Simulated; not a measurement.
# CdCl: a trial structure relaxed, part 2 of 2

Aim: relax CdCl from this start, random cell with space group I4_1md (No. 109), and see where it ends.

DFT PBE, scalar-relativistic, plane waves, PAW. Earlier steps stand in the parts before.

## 3. Full relaxation

input.yaml reads:

```yaml
crystal:
  lattice:
    - [-3.3748948154, 3.3748948154, 2.6425687614]
    - [3.3748948154, -3.3748948154, 2.6425687614]
    - [3.3748948154, 3.3748948154, -2.6425687614]
  atoms:
    - { symbol: Cd, position: [0.0, 0.0, 0.0] }
    - { symbol: Cd, position: [0.75, 0.25, 0.5] }
    - { symbol: Cl, position: [0.25, 0.75, 0.5] }
    - { symbol: Cl, position: [0.5, 0.5, 0.0] }
basis:
  ecutwfc: 420
kpoints:
  mp_grid: { grid: [12, 12, 12] }
hamiltonian:
  xc: pbe
scf:
  occupations: { method: gaussian, width: 0.1 }
output:
  forces: true
  stress: true
  eigenvalues: true
relax:
  adjacent_minimum: "off"
  f_tol: 0.01
  max_steps: 80
  cell: { stress_tol: 0.05 }
```

Run with:

```
dft run input.yaml --threads 1 --pin off --max-ram 2560MiB --backend cpu --events-out ev --progress --plain --runs-dir out
```

Standard output:

```text
Warning: RAYON_NUM_THREADS=1 ignored (pool sized by the plan → 1); use --threads N
[... 9 set-up lines as earlier in the session ...]
Crystal: 4 atoms, lattice volume = 120.395 Å³
Basis set: ecut = 420 eV, 2369 PW (Γ), exchange–correlation on 80×80×80 points (8 copies of the dense FFT grid, shifted against one another)
Bands: 33, of which v1, the nominal top of the filled ones, is band 27 counted from 1 (26 counted from 0)
Symmetry: 16 space group operations
Space group: I41/amd (ITA 141), of the structure as read, at distance tolerance 4.9e-5 Å
k-points: 163 of 1728
[... 8 set-up lines as earlier in the session ...]
SCF iter   1: F=—  HF=-18669.336850 eV  |F-HF|=—  |Δ(HF+E_count)|=         —  Δρ=1.55e-3  dr2=3.28e-3  ethr=1.77e-3  ⟨swp⟩=6.3  Hψ=21917  notcnv=0  defer=10
preconditioner: auto → Kerker (q_TF=auto, 2.387 Å⁻¹)  [metal: Δε(μ)=0.035 eV  Ē_g=11.334 eV  σ=0.100 eV  W_gap=0.19  n_scr=18 (ndim 8)  ℏωp=20.9 eV  f_vac=0.114  D(μ)=1.15/eV (n_scr^D=0)]
SCF iter   2: F=—  HF=-18669.337724 eV  |F-HF|=—  |Δ(HF+E_count)|=   8.74e-4  Δρ=8.31e-4  dr2=1.32e-3  ethr=6.08e-6  ⟨swp⟩=2.5  Hψ=9910  notcnv=0  defer=16
SCF iter   3: F=—  HF=-18669.337643 eV  |F-HF|=—  |Δ(HF+E_count)|=   8.10e-5  Δρ=2.80e-4  dr2=1.46e-4  ethr=2.45e-6  ⟨swp⟩=2.0  Hψ=6281  notcnv=0  defer=16
SCF iter   4: F=—  HF=-18669.337643 eV  |F-HF|=—  |Δ(HF+E_count)|=   7.84e-8  Δρ=1.07e-4  dr2=3.08e-5  ethr=2.70e-7  ⟨swp⟩=2.0  Hψ=8241  notcnv=0  defer=16
SCF iter   5: F=—  HF=-18669.337642 eV  |F-HF|=—  |Δ(HF+E_count)|=   1.32e-6  Δρ=4.70e-5  dr2=3.79e-6  ethr=5.70e-8  ⟨swp⟩=2.1  Hψ=7824  notcnv=0  defer=16
SCF iter   6: F=—  HF=-18669.337643 eV  |F-HF|=—  |Δ(HF+E_count)|=   1.45e-6  Δρ=2.54e-5  dr2=7.78e-7  ethr=7.02e-9  ⟨swp⟩=2.5  Hψ=8754  notcnv=0  defer=16
SCF iter   7: F=-18669.337644 eV  HF=-18669.337644 eV  |F-HF|=3.10e-8  |Δ(HF+E_count)|=   4.08e-7  Δρ=4.96e-6  dr2=3.85e-8  ethr=1.85e-10  ⟨swp⟩=7.2  Hψ=24562  notcnv=0
SCF 1 converged in 7 iterations: F = -18669.337644 eV  dr2 = 3.85e-8
relax step   1: F+E_penalty+E_count = -18669.33764365 eV  Δ(F+E_penalty+E_count) = +0.000e0 eV  max|allowed force component| = 2.819e-18 eV/Å  Δτ_max = 0.0000 Å  P = +0.040 GPa  Ω = 120.395 Å³  (7 SCF iters, dr2 threshold 1.00e-7 eV, accepted)
Crystal: 4 atoms, lattice volume = 121.841 Å³
Basis set: ecut = 420 eV, 2405 PW (Γ), exchange–correlation on 80×80×80 points (8 copies of the dense FFT grid, shifted against one another)
[... 2 set-up lines as earlier in the session ...]
iter 1 solved again at ethr=1.00e-6 eV; its pass at ethr=3.10e-3 eV (dr2=5.43e-4 eV) is discarded
SCF iter   1: F=—  HF=-18669.340092 eV  |F-HF|=—  |Δ(HF+E_count)|=         —  Δρ=5.02e-4  dr2=5.79e-4  ethr=1.00e-6  ⟨swp⟩=2.1  Hψ=27653  notcnv=0
preconditioner: auto → LDOS  [metal: Δε(μ)=0.024 eV  Ē_g=11.320 eV  σ=0.100 eV  W_gap=0.13  n_scr=16 (ndim 8)  ℏωp=20.7 eV  f_vac=0.122  D(μ)=1.18/eV (n_scr^D=4)  β→1.0]
SCF iter   2: F=—  HF=-18669.339945 eV  |F-HF|=—  |Δ(HF+E_count)|=   1.47e-4  Δρ=3.81e-4  dr2=1.25e-4  ethr=1.00e-6  ⟨swp⟩=2.0  Hψ=8243  notcnv=0
SCF iter   3: F=—  HF=-18669.339917 eV  |F-HF|=—  |Δ(HF+E_count)|=   2.82e-5  Δρ=1.52e-4  dr2=2.20e-5  ethr=2.32e-7  ⟨swp⟩=2.0  Hψ=9758  notcnv=0
SCF iter   4: F=—  HF=-18669.339908 eV  |F-HF|=—  |Δ(HF+E_count)|=   8.26e-6  Δρ=1.87e-5  dr2=5.75e-7  ethr=4.08e-8  ⟨swp⟩=2.4  Hψ=9276  notcnv=0
SCF iter   5: F=-18669.339908 eV  HF=-18669.339908 eV  |F-HF|=7.72e-9  |Δ(HF+E_count)|=   6.01e-8  Δρ=3.89e-6  dr2=1.76e-8  ethr=5.16e-10  ⟨swp⟩=5.8  Hψ=21910  notcnv=0
SCF 2 converged in 5 iterations: F = -18669.339908 eV  dr2 = 1.76e-8
relax step   2: F+E_penalty+E_count = -18669.33990832 eV  Δ(F+E_penalty+E_count) = -2.265e-3 eV  max|allowed force component| = 4.337e-18 eV/Å  Δτ_max = 0.0000 Å  P = +0.029 GPa  Ω = 121.841 Å³  energy of the carried Pulay correction = -2.455e-4 eV  (5 SCF iters, dr2 threshold 2.79e-7 eV, accepted)
Crystal: 4 atoms, lattice volume = 125.818 Å³
Basis set: ecut = 420 eV, 2485 PW (Γ), exchange–correlation on 80×80×80 points (8 copies of the dense FFT grid, shifted against one another)
iter 1 solved again at ethr=7.98e-6 eV; its pass at ethr=3.10e-3 eV (dr2=4.31e-3 eV) is discarded
SCF iter   1: F=—  HF=-18669.343848 eV  |F-HF|=—  |Δ(HF+E_count)|=         —  Δρ=1.32e-3  dr2=4.06e-3  ethr=7.98e-6  ⟨swp⟩=2.4  Hψ=28451  notcnv=0
preconditioner: auto → LDOS  [metal: Δε(μ)=0.037 eV  Ē_g=11.272 eV  σ=0.100 eV  W_gap=0.21  n_scr=32 (ndim 8)  ℏωp=20.4 eV  f_vac=0.135  D(μ)=1.26/eV (n_scr^D=4)  β→1.0]
SCF iter   2: F=—  HF=-18669.342833 eV  |F-HF|=—  |Δ(HF+E_count)|=   1.01e-3  Δρ=9.88e-4  dr2=8.47e-4  ethr=7.51e-6  ⟨swp⟩=2.0  Hψ=8241  notcnv=0
SCF iter   3: F=—  HF=-18669.342625 eV  |F-HF|=—  |Δ(HF+E_count)|=   2.09e-4  Δρ=4.05e-4  dr2=1.63e-4  ethr=1.57e-6  ⟨swp⟩=2.0  Hψ=9744  notcnv=0
SCF iter   4: F=—  HF=-18669.342564 eV  |F-HF|=—  |Δ(HF+E_count)|=   6.07e-5  Δρ=5.65e-5  dr2=5.14e-6  ethr=3.02e-7  ⟨swp⟩=2.5  Hψ=9534  notcnv=0
SCF iter   5: F=—  HF=-18669.342564 eV  |F-HF|=—  |Δ(HF+E_count)|=   5.06e-7  Δρ=1.06e-5  dr2=1.48e-7  ethr=2.78e-10  ⟨swp⟩=4.8  Hψ=25014  notcnv=0
SCF iter   6: F=-18669.342564 eV  HF=-18669.342564 eV  |F-HF|=2.44e-9  |Δ(HF+E_count)|=   9.79e-8  Δρ=1.14e-6  dr2=1.77e-9  ethr=2.74e-10  ⟨swp⟩=2.1  Hψ=18608  notcnv=0
SCF 3 converged in 6 iterations: F = -18669.342564 eV  dr2 = 1.77e-9
relax step   3: F+E_penalty+E_count = -18669.34256372 eV  Δ(F+E_penalty+E_count) = -2.655e-3 eV  max|allowed force component| = 5.204e-18 eV/Å  Δτ_max = 0.0000 Å  P = +0.052 GPa  Ω = 125.818 Å³  energy of the carried Pulay correction = -9.053e-4 eV  (6 SCF iters, dr2 threshold 1.50e-7 eV, accepted)
Crystal: 4 atoms, lattice volume = 127.274 Å³
Basis set: ecut = 420 eV, 2509 PW (Γ), exchange–correlation on 80×80×80 points (8 copies of the dense FFT grid, shifted against one another)
iter 1 solved again at ethr=9.30e-7 eV; its pass at ethr=3.10e-3 eV (dr2=5.02e-4 eV) is discarded
SCF iter   1: F=—  HF=-18669.342630 eV  |F-HF|=—  |Δ(HF+E_count)|=         —  Δρ=4.23e-4  dr2=5.07e-4  ethr=9.30e-7  ⟨swp⟩=1.8  Hψ=26101  notcnv=0
preconditioner: auto → LDOS  [metal: Δε(μ)=0.015 eV  Ē_g=11.254 eV  σ=0.100 eV  W_gap=0.09  n_scr=32 (ndim 8)  ℏωp=20.3 eV  f_vac=0.138  D(μ)=1.28/eV (n_scr^D=4)  β→1.0]
SCF iter   2: F=—  HF=-18669.342490 eV  |F-HF|=—  |Δ(HF+E_count)|=   1.41e-4  Δρ=3.42e-4  dr2=9.97e-5  ethr=9.30e-7  ⟨swp⟩=2.0  Hψ=8176  notcnv=0
SCF iter   3: F=—  HF=-18669.342468 eV  |F-HF|=—  |Δ(HF+E_count)|=   2.17e-5  Δρ=1.56e-4  dr2=2.44e-5  ethr=1.85e-7  ⟨swp⟩=2.0  Hψ=9731  notcnv=0
SCF iter   4: F=—  HF=-18669.342454 eV  |F-HF|=—  |Δ(HF+E_count)|=   1.41e-5  Δρ=2.84e-5  dr2=1.14e-6  ethr=4.52e-8  ⟨swp⟩=2.4  Hψ=9262  notcnv=0
SCF iter   5: F=—  HF=-18669.342456 eV  |F-HF|=—  |Δ(HF+E_count)|=   2.17e-6  Δρ=4.93e-6  dr2=3.28e-8  ethr=2.10e-9  ⟨swp⟩=2.0  Hψ=8086  notcnv=0
SCF iter   6: F=-18669.342456 eV  HF=-18669.342456 eV  |F-HF|=2.55e-10  |Δ(HF+E_count)|=   6.57e-9  Δρ=5.57e-7  dr2=3.84e-10  ethr=2.23e-11  ⟨swp⟩=4.6  Hψ=18583  notcnv=0
SCF 4 converged in 6 iterations: F = -18669.342456 eV  dr2 = 3.84e-10
relax step   4: F+E_penalty+E_count = -18669.34245637 eV  Δ(F+E_penalty+E_count) = +1.074e-4 eV  max|allowed force component| = 1.258e-17 eV/Å  Δτ_max = 0.0000 Å  P = -0.050 GPa  Ω = 127.274 Å³  energy of the carried Pulay correction = -1.142e-3 eV  (6 SCF iters, dr2 threshold 1.21e-8 eV, accepted)
Crystal: 4 atoms, lattice volume = 127.275 Å³
Basis set: ecut = 420 eV, 2493 PW (Γ), exchange–correlation on 80×80×80 points (8 copies of the dense FFT grid, shifted against one another)
iter 1 solved again at ethr=2.61e-8 eV; its pass at ethr=3.10e-3 eV (dr2=1.41e-5 eV) is discarded
SCF iter   1: F=—  HF=-18669.342506 eV  |F-HF|=—  |Δ(HF+E_count)|=         —  Δρ=4.51e-5  dr2=1.88e-6  ethr=2.61e-8  ⟨swp⟩=3.2  Hψ=25796  notcnv=0
preconditioner: auto → LDOS  [metal: Δε(μ)=0.005 eV  Ē_g=11.259 eV  σ=0.100 eV  W_gap=0.03  n_scr=32 (ndim 8)  ℏωp=20.3 eV  f_vac=0.139  D(μ)=1.27/eV (n_scr^D=4)  β→1.0]
SCF iter   2: F=—  HF=-18669.342503 eV  |F-HF|=—  |Δ(HF+E_count)|=   3.08e-6  Δρ=1.39e-5  dr2=2.56e-7  ethr=3.49e-9  ⟨swp⟩=2.0  Hψ=8490  notcnv=0
SCF iter   3: F=—  HF=-18669.342503 eV  |F-HF|=—  |Δ(HF+E_count)|=   5.26e-8  Δρ=7.31e-6  dr2=4.38e-8  ethr=7.83e-11  ⟨swp⟩=6.4  Hψ=22296  notcnv=0
SCF iter   4: F=-18669.342503 eV  HF=-18669.342503 eV  |F-HF|=4.61e-9  |Δ(HF+E_count)|=   8.96e-9  Δρ=2.30e-6  dr2=6.17e-9  ethr=7.83e-11  ⟨swp⟩=4.0  Hψ=17268  notcnv=0
SCF 5 converged in 4 iterations: F = -18669.342503 eV  dr2 = 6.17e-9
relax step   5: F+E_penalty+E_count = -18669.34250324 eV  Δ(F+E_penalty+E_count) = -4.688e-5 eV  max|allowed force component| = 1.344e-17 eV/Å  Δτ_max = 0.0000 Å  P = +0.005 GPa  Ω = 127.275 Å³  energy of the carried Pulay correction = -1.142e-3 eV  (4 SCF iters, dr2 threshold 4.23e-8 eV, accepted)
[... 1 set-up line as earlier in the session ...]
iter 1 solved again at ethr=1.29e-7 eV; its pass at ethr=3.10e-3 eV (dr2=6.97e-5 eV) is discarded
SCF iter   1: F=—  HF=-18669.343501 eV  |F-HF|=—  |Δ(HF+E_count)|=         —  Δρ=1.02e-4  dr2=2.29e-6  ethr=1.29e-7  ⟨swp⟩=3.0  Hψ=35934  notcnv=0
SCF iter   2: F=—  HF=-18669.343511 eV  |F-HF|=—  |Δ(HF+E_count)|=   1.02e-5  Δρ=4.70e-5  dr2=1.66e-6  ethr=4.25e-9  ⟨swp⟩=2.0  Hψ=9695  notcnv=0
SCF iter   3: F=—  HF=-18669.343511 eV  |F-HF|=—  |Δ(HF+E_count)|=   6.10e-7  Δρ=1.83e-5  dr2=2.79e-7  ethr=3.07e-9  ⟨swp⟩=2.0  Hψ=9579  notcnv=0
SCF iter   4: F=—  HF=-18669.343511 eV  |F-HF|=—  |Δ(HF+E_count)|=   7.49e-8  Δρ=4.25e-6  dr2=1.54e-8  ethr=5.17e-10  ⟨swp⟩=2.4  Hψ=8802  notcnv=0
SCF iter   5: F=—  HF=-18669.343511 eV  |F-HF|=—  |Δ(HF+E_count)|=   3.49e-9  Δρ=5.52e-7  dr2=2.58e-10  ethr=2.85e-11  ⟨swp⟩=2.3  Hψ=8783  notcnv=0
SCF iter   6: F=-18669.343511 eV  HF=-18669.343511 eV  |F-HF|=7.28e-12  |Δ(HF+E_count)|=  7.28e-11  Δρ=4.49e-8  dr2=1.49e-12  ethr=1.00e-12  ⟨swp⟩=4.7  Hψ=18415  notcnv=0
SCF 6 converged in 6 iterations: F = -18669.343511 eV  dr2 = 1.49e-12
relax step   6: F+E_penalty+E_count = -18669.34351072 eV  Δ(F+E_penalty+E_count) = -1.007e-3 eV  max|allowed force component| = 7.806e-18 eV/Å  Δτ_max = 0.0000 Å  P = -0.000 GPa  Ω = 127.275 Å³  stress off target by 1.34e-2 GPa  SCF on the basis re-selected at this cell (its energy is not comparable with the rows above)  (6 SCF iters)
basis re-selected at this cell: Δ(F+E_penalty+E_count) = -1.007e-3 eV, ΔP = -0.005 GPa vs the last step (what re-selecting the basis moved, of the pressure what is left beyond the Pulay correction that the steps carried, after the strain that the cell walked since its last selection, with what the two solves' SCF thresholds leave and, on support functions, any second-order correction that the steps lacked; it is no measure of the basis error at this ecutwfc). This SCF's stress stands 1.34e-2 GPa from its target on what of the cell is left free (relax.cell.stress_tol is 5.00e-2 GPa) and its largest allowed force component is 7.81e-18 eV/Å (relax.f_tol is 1.00e-2 eV/Å): within both
SCF converged after 6 iterations
Free energy (F): -18669.343511 eV
Harris-Foulkes:  -18669.343511 eV  (|F-HF|=7.28e-12)
Internal energy: -18669.337136 eV  (E = F + TS)
E sigma→0 (E₀):  -18669.340323 eV
Entropy (-TS):   -0.006375 eV (-1.594 meV/atom)
Fermi energy:    5.268429 eV
--- Per-component energies (eV) ---
  E_band       = -1169.069000
  E_kinetic    = 1329.735996
  E_local      = -8823.433353  (includes V_loc(G=0)·N_el)
  E_nonlocal   = 123.591960
  E_hartree    = 3980.189477
  E_xc         = -564.800118
  E_vxc        = -683.057073  (∫ρ·V_xc dr)
  E_paw        = -9485.806846  (= ΣΔE_a)
  E_vpaw       = -1076.285812  (= ΣTr[D̂ρ^β])
  E_aug_tail   = 0.000210  (compensation charges beyond the density's cutoff)
  E_ewald      = -5228.814461
  E_smearing   = -0.006375  (= −TS)
  E_closure    = 0.000000  (closes the sum)
  Σ components = -18669.343511   (vs F -18669.343511, Δ=0.00e0)
--- Forces (eV/Å), atoms counted from 1 ---
  atom   1  Cd     0.00000000    -0.00000000     0.00000000
  atom   2  Cd     0.00000000    -0.00000000     0.00000000
  atom   3  Cl    -0.00000000    -0.00000000     0.00000000
  atom   4  Cl    -0.00000000     0.00000000     0.00000000
  max |Σ_I F_I| component: 1.04e-17 eV/Å
--- Stress (GPa, compression-positive) ---
       -0.006795       0.000000       0.000000
        0.000000      -0.006795       0.000000
        0.000000       0.000000       0.013399
  P = ⅓ Tr σ = -0.0001 GPa (-0.001 kbar)
--- Band table (eV; the first three rows and the last of 163) ---
  k-point 0: bands = ["-97.3263", "-97.3262", "-58.4146", "-58.4146", "-58.4134", "-58.4134", "-58.3475", "-58.3473", "-10.3599", "-10.0281", "-3.3584", "-3.2976", "-3.2092", "-3.2092", "-3.1792", "-3.1792", "-3.1341", "-3.1098", "-3.0891", "-2.9941", "0.6869", "0.7017", "1.4161", "1.4161", "2.4904", "2.5032", "2.5032", "5.6197", "8.4803", "8.4803", "10.0590", "10.7561", "10.7561"]
  k-point 1: bands = ["-97.3263", "-97.3262", "-58.4145", "-58.4145", "-58.4135", "-58.4135", "-58.3475", "-58.3473", "-10.3541", "-10.0336", "-3.3571", "-3.2951", "-3.2124", "-3.2087", "-3.1834", "-3.1760", "-3.1359", "-3.1048", "-3.0898", "-2.9953", "0.6804", "0.6936", "1.4153", "1.4402", "2.2418", "2.4908", "2.7762", "5.5352", "8.5125", "8.5190", "10.2473", "10.5678", "10.6746"]
  k-point 2: bands = ["-97.3263", "-97.3262", "-58.4145", "-58.4145", "-58.4135", "-58.4135", "-58.3475", "-58.3473", "-10.3371", "-10.0497", "-3.3529", "-3.2877", "-3.2220", "-3.2072", "-3.1925", "-3.1674", "-3.1422", "-3.0925", "-3.0917", "-2.9990", "0.6628", "0.6722", "1.4138", "1.5092", "2.0185", "2.4529", "3.0704", "5.3200", "8.6062", "8.6322", "10.2205", "10.4673", "10.7674"]
  k-point 162: bands = ["-97.3263", "-97.3263", "-58.4146", "-58.4146", "-58.4134", "-58.4134", "-58.3474", "-58.3474", "-10.1859", "-10.1859", "-3.2551", "-3.2551", "-3.2049", "-3.2049", "-3.2046", "-3.2046", "-3.1687", "-3.1687", "-3.0081", "-3.0081", "0.5760", "0.5760", "0.9536", "0.9536", "2.6840", "2.6840", "4.0837", "4.0837", "7.8394", "7.8394", "12.5127", "12.5127", "12.6518"]
--- Relaxed structure (5 steps of the walk, 5 accepted, 1 SCFs on fresh bases) ---
  F+E_penalty+E_count = -18669.34351072 eV   max|allowed force component| = 7.806e-18 eV/Å   (the final SCF, on the basis selected at the relaxed cell)
  cell:  # Å, volume = 127.2755 Å³
    - [-3.4847334057698682, 3.4847334057698682, 2.620267275269282]
    - [3.4847334057698682, -3.4847334057698682, 2.620267275269282]
    - [3.4847334057698682, 3.4847334057698682, -2.620267275269282]
  atoms:
    - { symbol: Cd, position: [7.383724659284832e-35, -1.5063866766706248e-34, -1.2550142972028777e-34] }
    - { symbol: Cd, position: [0.75, 0.24999999999999997, 0.49999999999999994] }
    - { symbol: Cl, position: [0.24999999999999997, 0.75, 0.49999999999999994] }
    - { symbol: Cl, position: [0.5, 0.5, 1.7255184091344805e-34] }
```

Run time: 2.9 min. Hardware: 1 thread of Arm Neoverse V2, shared host; peak memory 0.72 GiB.

Step by step:

| step | E - E(step 1) (eV/cell) | largest force component (eV/Å) | pressure (GPa) | volume (Å³) |
| --- | --- | --- | --- | --- |
| 1 | 0.0000 | 0.0000 | 0.04 | 120.39 |
| 2 | -0.0023 | 0.0000 | 0.03 | 121.84 |
| 3 | -0.0049 | 0.0000 | 0.05 | 125.82 |
| 4 | -0.0048 | 0.0000 | -0.05 | 127.27 |
| 5 | -0.0049 | 0.0000 | 0.00 | 127.28 |
| 6 | -0.0059 | 0.0000 | 0.00 | 127.28 |

Step 1 is the start. Step 6 repeats the geometry before it on a plane-wave basis chosen anew for that cell, so its energy need not be comparable with the rows above.

Lengths and angles in the start's conventional setting:

|  | before | after | change |
| --- | --- | --- | --- |
| a (Å) | 6.750 | 6.969 | +3.3 % |
| b (Å) | 6.750 | 6.969 | +3.3 % |
| c (Å) | 5.285 | 5.241 | -0.8 % |
| volume (Å³/atom) | 30.10 | 31.82 | +5.7 % |
| shortest distance (Å) | 2.643 | 2.620 | -0.8 % |
| space group (0.01 Å) | I4_1/amd | I4_1/amd | same |

Forces and stress were held to the start's 16 operations: a distortion of lower symmetry was not tested.

## 4. A run with other settings

input.yaml reads:

```yaml
crystal:
  lattice:
    - [-3.4847334058, 3.4847334058, 2.6202672753]
    - [3.4847334058, -3.4847334058, 2.6202672753]
    - [3.4847334058, 3.4847334058, -2.6202672753]
  atoms:
    - { symbol: Cd, position: [0.0, 0.0, 0.0] }
    - { symbol: Cd, position: [0.75, 0.25, 0.5] }
    - { symbol: Cl, position: [0.25, 0.75, 0.5] }
    - { symbol: Cl, position: [0.5, 0.5, 0.0] }
basis:
  ecutwfc: 420
kpoints:
  mp_grid: { grid: [12, 12, 12] }
hamiltonian:
  xc: pbe
scf:
  occupations: { method: gaussian, width: 0.1 }
  max_iter: 1
output:
  forces: true
  eigenvalues: true
  stress: true
```

Run with:

```
dft run input.yaml --threads 1 --pin off --max-ram 2560MiB --backend cpu --events-out ev --progress --plain --runs-dir out
```

Standard output:

```text
Warning: RAYON_NUM_THREADS=1 ignored (pool sized by the plan → 1); use --threads N
[... 9 set-up lines as earlier in the session ...]
Crystal: 4 atoms, lattice volume = 127.275 Å³
Basis set: ecut = 420 eV, 2493 PW (Γ), exchange–correlation on 80×80×80 points (8 copies of the dense FFT grid, shifted against one another)
Bands: 33, of which v1, the nominal top of the filled ones, is band 27 counted from 1 (26 counted from 0)
[... 1 set-up line as earlier in the session ...]
Space group: I41/amd (ITA 141), of the structure as read, at distance tolerance 5.0e-5 Å
k-points: 163 of 1728
[... 8 set-up lines as earlier in the session ...]
SCF iter   1: F=—  HF=-18669.343754 eV  |F-HF|=—  |Δ(HF+E_count)|=         —  Δρ=1.37e-3  dr2=2.95e-3  ethr=1.77e-3  ⟨swp⟩=4.8  Hψ=51199  notcnv=0
preconditioner: auto → LDOS  [metal: Δε(μ)=0.006 eV  Ē_g=11.257 eV  σ=0.100 eV  W_gap=0.03  n_scr=32 (ndim 8)  ℏωp=20.3 eV  f_vac=0.136  D(μ)=1.27/eV (n_scr^D=4)  β→1.0]
Error: did not converge after 1 iterations: dr2 = 2.95e-3 (threshold 1.00e-7), under the density mixer `msr1`, which `scf.mixing.algorithm: auto` chose by the deck's other keys (type `scf.mixing.algorithm: msr1` to keep it); raise `scf.max_iter`, which need not help a stalled SCF, or adjust the mixing (`scf.mixing`) or, under a smearing, its width (`scf.occupations.width`, in either direction: another width is another result); this SCF holds its density and magnetisation to the symmetry operations that it keeps, and cannot end on a state that breaks one of them: if the state sought breaks one, re-run with `crystal.symmetry.detect: false`, without `crystal.symmetry.time_reversal: true`, on a non-collinear deck whose state breaks time reversal, with `crystal.symmetry.time_reversal: false` beside it (there exact exchange or a DFT+U term alone can polarise the run; a magnetic state wants starting moments), where the deck allows it (that run may end on another state, and need not converge either); this run sums exchange and correlation on more points than the dense box has (`basis.xc_grid`), where a deck that converges on the dense box may not converge: try another level (where the key is left out runs that use forces, runs that use the stress, dielectric runs by a finite field, finite-displacement phonons, runs of phonons.displacement_patterns under a GGA or a meta-GGA, phonons by method: dfpt, dielectric runs by the response, runs on support functions, runs on PAW files under a meta-GGA or a hybrid on one, runs at kind: all_electron or under a hybrid on a GGA, runs under a text's formulas of a gradient, and runs on PAW files that evaluate rPW86 or Becke's exchange or LYP's correlation can take a finer level, which can go by the root key accuracy; a number is taken as typed), or, where it is served, `1`, the dense box, on which forces and the stress change with where the atoms sit on the grid; a lower level also moves a field's Born charges, by the response (dielectric, § Limitations, in the input reference) or by a finite field; under a meta-GGA, try another mixer (`scf.mixing.algorithm: anderson` or `broyden`); mind that the stability of the state on which such a run converges can go unchecked at the default of `scf.lower_state_search`; see `basis.xc_grid`, Limitations — the other mixer that `auto` picks from is left to try (`scf.mixing.algorithm: broyden`); it can need more iterations, either can converge an SCF that the other leaves open, and the two can end on different states; the input reference at `scf.mixing.algorithm` says more, and from which start to try it
```

Run time: 13 s. Hardware: 1 thread of Arm Neoverse V2, shared host; peak memory 0.65 GiB.

Convergence of the two runs. The quantity is the density residual dr2, in eV.

| cycle | this run | step 3 |
| --- | --- | --- |
| 1 | 0.00295 | 0.00328 |
| 2 | - | 0.00132 |
| 3 | - | 1.5e-4 |
| 4 | - | 3.1e-5 |
| 5 | - | 3.8e-6 |
| 6 | - | 7.8e-7 |
| 7 | - | 3.9e-8 |

## 5. What went wrong

No self-consistency after 1 cycle. The density residual dr2 stood at 0.00295 eV (threshold 1.0e-7). Nothing that it prints is a result.

Look at the input: scf.max_iter is 1. The limit on iterations ended the loop before it was done.

Fix: delete scf.max_iter (the default then holds).

## 6. Results

This closing draws on all 2 parts. Changes of volume or cell count from the first structure of part 1.

Formation energies count from the elements, computed with the same settings in runs not shown here.

```
                          quantity                                                                      value
               cell (conventional)  a = 6.969 Å, b = 6.969 Å, c = 5.241 Å, α = 90.00°, β = 90.00°, γ = 90.00°
                       space group                                                         I4_1/amd (No. 141)
                            volume                                                              31.82 Å³/atom
                   gap on the mesh                                                               none (metal)
formation energy from the elements                                                             -0.387 eV/atom
```

In words: The structure ended in another space group than at the start: I4_1md to I4_1/amd. With -0.39 eV/atom it lies under the elements, which doesn't yet make it stable against other compounds of them. The final runs have no spin polarisation, so no magnetic state was tried and one may lie lower.
